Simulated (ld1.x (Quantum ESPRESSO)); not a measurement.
# Pseudopotential generation for Ra: TM, LDA (PZ)

Task: generate the file, and judge it by its errors in other configurations, its logarithmic derivatives, its ghosts and its cutoff.

Method: ld1.x (Quantum ESPRESSO) 7.5, LDA (PZ), scalar-relativistic.

**1. Settings**

The settings as typed:

```
element                        : radium (Ra, Z = 88)
type                           : norm-conserving Troullier–Martins (Kleinman–Bylander form)
frozen core                    : [Xe] 4f14 5d10
valence charge                 : 10
reference configuration        : 6s2 6p6 6d0 7s1.5 7p0.5
partial waves                  : 6s (bound): rc 2.40 bohr; 6p (bound): rc 3.20 bohr; 6d (bound, empty): rc 3.15 bohr
occupied shells without a wave : 7p, 7s
local potential                : the d channel
core correction                : Bessel-smoothed model core inside 2.10 bohr
```

The nodes and maxima of the atom's own shells, from an earlier all-electron run, set the scale for the radii.

All-electron outer shells of the reference configuration (LDA (PZ), scalar-relativistic, ld1.x):

```csv
shell,level (eV),outermost node (bohr),outermost maximum (bohr)
5p,-160.33,0.43,0.77
5d,-69.97,0.46,0.88
6s,-35.90,0.86,1.51
6p,-17.39,0.98,1.84
7s,-3.83,1.99,4.00
6d,-1.92,1.22,2.96
7p,-1.39,2.55,5.67
```

**2. Generation**

The input, Ra.in:

```
 &input
   title='Ra', zed=88., rel=1, dft='PZ', iswitch=3,
   config='[Rn] 6d0 7s1.5 7p0.5',
   nld=3, rlderiv=3.50, eminld=-5.0, emaxld=5.0, deld=0.02
 /
 &inputp
   pseudotype=2, tm=.true., lloc=2,
   nlcc=.true., new_core_ps=.true., rcore=2.10,
   file_pseudopw='Ra.UPF', file_wfcaegen='ae.wfc', file_wfcncgen='nc.wfc', file_beta='beta', file_chi='chi'
 /
3
6S  1  0   2.00   0.00  2.40  2.40  0.0
6P  2  1   6.00   0.00  3.20  3.20  0.0
6D  3  2   0.00   0.00  3.15  3.15  0.0
 &test
   configts(1)='6s2 6p6 6d0 7s1.5 7p0.5'
 /
```

Launch:

```bash
$ ld1.x < Ra.in > Ra.out
```

Output in Ra.out (without the banner and most projector matrices):

```text
     Program LD1 v.7.5
     --------------------------- All-electron run ----------------------------

     Ra
     scalar relativistic calculation

     atomic number is 88.00
     dft =PZ   lsd =0 sic =0 latt =0  beta=0.20 tr2=1.0E-14
     Exchange-correlation= PZ
                           (   1   1   0   0   0   0   0)
     mesh =1287 r(mesh) =  99.25211 a.u. xmin = -7.00 dx = 0.01250
     1 Ry =  13.60569312 eV, c = 137.03599908

     n l     nl                  e(Ry)          e(Ha)          e(eV)
     1 0     1S 1( 2.00)     -7656.0544     -3828.0272   -104165.9270
     2 0     2S 1( 2.00)     -1407.1409      -703.5705    -19145.1279
     2 1     2P 1( 6.00)     -1185.5466      -592.7733    -16130.1829
     3 0     3S 1( 2.00)      -349.0602      -174.5301     -4749.2058
     3 1     3P 1( 6.00)      -286.8466      -143.4233     -3902.7467
     4 0     4S 1( 2.00)       -85.6141       -42.8070     -1164.8387
     4 1     4P 1( 6.00)       -65.2637       -32.6319      -887.9580
     3 2     3D 1(10.00)      -229.2120      -114.6060     -3118.5876
     5 0     5S 1( 2.00)       -17.8808        -8.9404      -243.2800
     5 1     5P 1( 6.00)       -11.7838        -5.8919      -160.3267
     4 2     4D 1(10.00)       -43.5693       -21.7847      -592.7906
     6 0     6S 1( 2.00)        -2.6384        -1.3192       -35.8970
     5 2     5D 1(10.00)        -5.1429        -2.5714       -69.9721
     4 3     4F 1(14.00)       -20.1041       -10.0520      -273.5298
     6 1     6P 1( 6.00)        -1.2783        -0.6391       -17.3917
     6 2     6D 1( 0.00)        -0.1409        -0.0704        -1.9169
     7 0     7S 1( 1.50)        -0.2818        -0.1409        -3.8337
     7 1     7P 1( 0.50)        -0.1023        -0.0512        -1.3921

     final scf error:  4.3E-15 reached in  29 iterations

     Etot =  -49922.988068 Ry,  -24961.494034 Ha, -679236.855441 eV

     Ekin =   57747.360044 Ry,   28873.680022 Ha,  785692.859423 eV
     Encl = -125621.764689 Ry,  -62810.882344 Ha,-1709171.179925 eV
     Eh   =   18798.538192 Ry,    9399.269096 Ha,  255767.141795 eV
     Exc  =    -847.121615 Ry,    -423.560808 Ha,  -11525.676733 eV

     normalization and overlap integrals

     s(1S/1S) =  1.000000  <r> =   0.0146  <r2> =    0.0003  r(max) =   0.0087
     s(2S/2S) =  1.000000  <r> =   0.0612  <r2> =    0.0045  r(max) =   0.0516
     s(2P/2P) =  1.000000  <r> =   0.0564  <r2> =    0.0039  r(max) =   0.0438
     s(3S/3S) =  1.000000  <r> =   0.1579  <r2> =    0.0285  r(max) =   0.1455
     s(3P/3P) =  1.000000  <r> =   0.1612  <r2> =    0.0301  r(max) =   0.1474
     s(4S/4S) =  1.000000  <r> =   0.3440  <r2> =    0.1335  r(max) =   0.3239
     s(4P/4P) =  1.000000  <r> =   0.3690  <r2> =    0.1546  r(max) =   0.3448
     s(3D/3D) =  1.000000  <r> =   0.1463  <r2> =    0.0250  r(max) =   0.1207
     s(5S/5S) =  1.000000  <r> =   0.7309  <r2> =    0.5974  r(max) =   0.6857
     s(5P/5P) =  1.000000  <r> =   0.8254  <r2> =    0.7653  r(max) =   0.7673
     s(4D/4D) =  1.000000  <r> =   0.3845  <r2> =    0.1702  r(max) =   0.3491
     s(6S/6S) =  1.000000  <r> =   1.6701  <r2> =    3.1212  r(max) =   1.5071
     s(5D/5D) =  1.000000  <r> =   0.9962  <r2> =    1.1309  r(max) =   0.8804
     s(4F/4F) =  1.000000  <r> =   0.3877  <r2> =    0.1772  r(max) =   0.3081
     s(6P/6P) =  1.000000  <r> =   2.0922  <r2> =    4.9443  r(max) =   1.8407
     s(6D/6D) =  1.000000  <r> =   4.0800  <r2> =   20.0578  r(max) =   2.9599
     s(7S/7S) =  1.000000  <r> =   4.6177  <r2> =   24.0898  r(max) =   3.9955
     s(7P/7P) =  1.000000  <r> =   6.6968  <r2> =   50.9648  r(max) =   5.6699

     ------------------------ End of All-electron run ------------------------

     --------------------- Generating NC pseudopotential ---------------------

      Generating local pot.: lloc=2, matching radius rcloc =   3.1500

      Computing core charge for nlcc:

       r > 2.11 : true rho core
      Core charge pseudized with two Bessel functions
      Integrated core pseudo-charge :   6.49

      Wfc   6S  rcut= 2.393  Using Troullier-Martins method

      Wfc   6P  rcut= 3.231  Using Troullier-Martins method

     ------------------- End of pseudopotential generation -------------------

     [... the all-electron block is printed once more ...]


     Computing logarithmic derivative in   3.50410

       Warning: n=1, l=0 expected 0 nodes, found 1
       Setting wfc to zero for this iteration
       (This warning will only be printed once per wavefunction)

     Computing logarithmic derivative in   3.50410
     Computing the partial wave expansion
     R is outside the sphere for l=    0 j= 0.00
     R is outside the sphere for l=    1 j= 0.00
       no projector for channel:   2

     ---------------------- Testing the pseudopotential ----------------------

     Ra
     scalar relativistic calculation

     atomic number is 88.00   valence charge is 10.00
     dft =PZ   lsd =0 sic =0 latt =0  beta=0.20 tr2=1.0E-14
     mesh =1287 r(mesh) =  99.25211 xmin = -7.00 dx = 0.01250

     n l     nl             e AE (Ry)        e PS (Ry)    De AE-PS (Ry)
     1 0     6S   1( 2.00)       -2.63838       -2.63838        0.00000
     2 1     6P   1( 6.00)       -1.27827       -1.27827        0.00000
     3 2     6D   1( 0.00)       -0.14089       -0.14089        0.00000
     2 0     7S   1( 1.50)       -0.28177       -0.31083        0.02906  !
     3 1     7P   1( 0.50)       -0.10232       -0.10438        0.00206

     eps = 2.9E-15  iter = 19

     Etot =  -49922.988068 Ry,  -24961.494034 Ha, -679236.855441 eV
     Etotps =   -55.071282 Ry,     -27.535641 Ha,    -749.282960 eV

     Ekin =      10.488525 Ry,       5.244263 Ha,     142.703657 eV
     Encl =     -84.889132 Ry,     -42.444566 Ha,   -1154.975476 eV
     Ehrt =      37.792419 Ry,      18.896210 Ha,     514.192061 eV
     Ecxc =     -13.669783 Ry,      -6.834891 Ha,    -185.986870 eV
     (Ecc =      -5.134139 Ry,      -2.567070 Ha,     -69.853521 eV)
     Epseu=      -4.793312 Ry,      -2.396656 Ha,     -65.216333 eV

     ---------------------- End of pseudopotential test ----------------------
```

Run time: 2.7 s. Hardware: 1 thread, shared host. This counts the later configuration tests of the new file too.

All-electron and pseudo partial waves u(r) = r·R(r), from the program's wave files:

```tsv
r (bohr)	6d AE	6d PS	6p AE	6p PS
0.160	-0.0092	0.0005	-0.0873	0.0144
0.320	0.1265	0.0037	0.2528	0.0564
0.480	-0.0371	0.0123	-0.1772	0.1229
0.640	-0.1828	0.0282	-0.4189	0.2089
0.800	-0.2161	0.0526	-0.3116	0.3079
0.960	-0.1641	0.0859	-0.0342	0.4124
1.120	-0.0691	0.1274	0.2617	0.5144
1.280	0.0388	0.1755	0.5037	0.6062
1.440	0.1427	0.2281	0.6710	0.6812
1.600	0.2349	0.2823	0.7683	0.7344
1.760	0.3125	0.3351	0.8086	0.7631
1.920	0.3752	0.3838	0.8070	0.7672
2.080	0.4243	0.4261	0.7767	0.7487
2.240	0.4612	0.4607	0.7282	0.7118
2.400	0.4878	0.4870	0.6696	0.6616
2.560	0.5057	0.5053	0.6065	0.6034
2.720	0.5165	0.5164	0.5430	0.5421
2.880	0.5215	0.5215	0.4817	0.4815
3.040	0.5219	0.5219	0.4241	0.4241
3.200	0.5187	0.5187	0.3711	0.3711
3.360	0.5125	0.5125	0.3231	0.3231
3.520	0.5040	0.5040	0.2802	0.2802
3.680	0.4938	0.4938	0.2421	0.2421
3.840	0.4823	0.4823	0.2086	0.2086
4.000	0.4698	0.4698	0.1792	0.1792
4.160	0.4565	0.4565	0.1537	0.1537
```

[end of part 1 of 2]
